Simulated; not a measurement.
# CH6AlFOSSi: the cost of one run

Program: an electronic-structure code. Level of theory: UKS B3LYP-D4/STO-3G. These are calculated values, not measurements.

## Step 1: The starting structure

Bond lengths: F1–C2 1.359 Å, C2–Si3 1.834 Å, C2–O4 1.427 Å, O4–Al5 1.918 Å, Al5–S6 2.283 Å, C2–H7 1.104 Å, Si3–H8 1.497 Å, Si3–H9 1.465 Å, Si3–H10 1.482 Å, Al5–H11 1.556 Å, S6–H12 1.404 Å. Angles (14 of 17 angles, heavy atoms first): F1–C2–Si3 105.9°, F1–C2–O4 115.0°, Si3–C2–O4 105.8°, C2–O4–Al5 106.6°, O4–Al5–S6 120.2°, F1–C2–H7 111.4°, Si3–C2–H7 105.8°, O4–C2–H7 112.1°, C2–Si3–H8 111.5°, C2–Si3–H9 111.6°, C2–Si3–H10 111.3°, O4–Al5–H11 119.7°, S6–Al5–H11 120.1°, Al5–S6–H12 92.0°.

Coordinates:

```xyz
12

F    -0.8325   -0.8328    1.1253
C     0.1599   -0.6748    0.2099
Si    1.7181   -1.1038    1.0777
O     0.3349    0.6588   -0.2660
Al   -1.1620    1.0364   -1.4035
S    -3.0843    1.8978   -0.5233
H     0.0657   -1.4010   -0.6157
H     1.9961   -0.1602    2.2066
H     2.8802   -0.9807    0.1934
H     1.6694   -2.4806    1.6249
H    -1.0533    0.7715   -2.9333
H    -2.6153    3.2142   -0.6620
```

## Step 2: Preparing the start

input.yaml

```yaml
crystal:
  periodic: [false, false, false]
  atoms:
    - { symbol: F, position_ang: [-0.8325, -0.8328, 1.1253] }
    - { symbol: C, position_ang: [0.1599, -0.6748, 0.2099] }
    - { symbol: Si, position_ang: [1.7181, -1.1038, 1.0777] }
    - { symbol: O, position_ang: [0.3349, 0.6588, -0.266] }
    - { symbol: Al, position_ang: [-1.162, 1.0364, -1.4035] }
    - { symbol: S, position_ang: [-3.0843, 1.8978, -0.5233] }
    - { symbol: H, position_ang: [0.0657, -1.401, -0.6157] }
    - { symbol: H, position_ang: [1.9961, -0.1602, 2.2066] }
    - { symbol: H, position_ang: [2.8802, -0.9807, 0.1934] }
    - { symbol: H, position_ang: [1.6694, -2.4806, 1.6249] }
    - { symbol: H, position_ang: [-1.0533, 0.7715, -2.9333] }
    - { symbol: H, position_ang: [-2.6153, 3.2142, -0.662] }
magnetization:
  spin_polarized: true
basis:
  gaussian: { orbitals: STO-3G }
hamiltonian:
  xc: b3lyp
  dispersion: d4
relax:
  f_tol: 0.02
  max_steps: 40
```

Started as:

```bash
dft run input.yaml --threads 1 --pin off --max-ram 2048MiB --backend cpu --events-out ev --progress --plain --runs-dir out
```

Q: Estimate wall time and peak memory on 1 thread of an Arm CPU, shared host.

About 5.2 min, with a peak of 0.26 GiB.
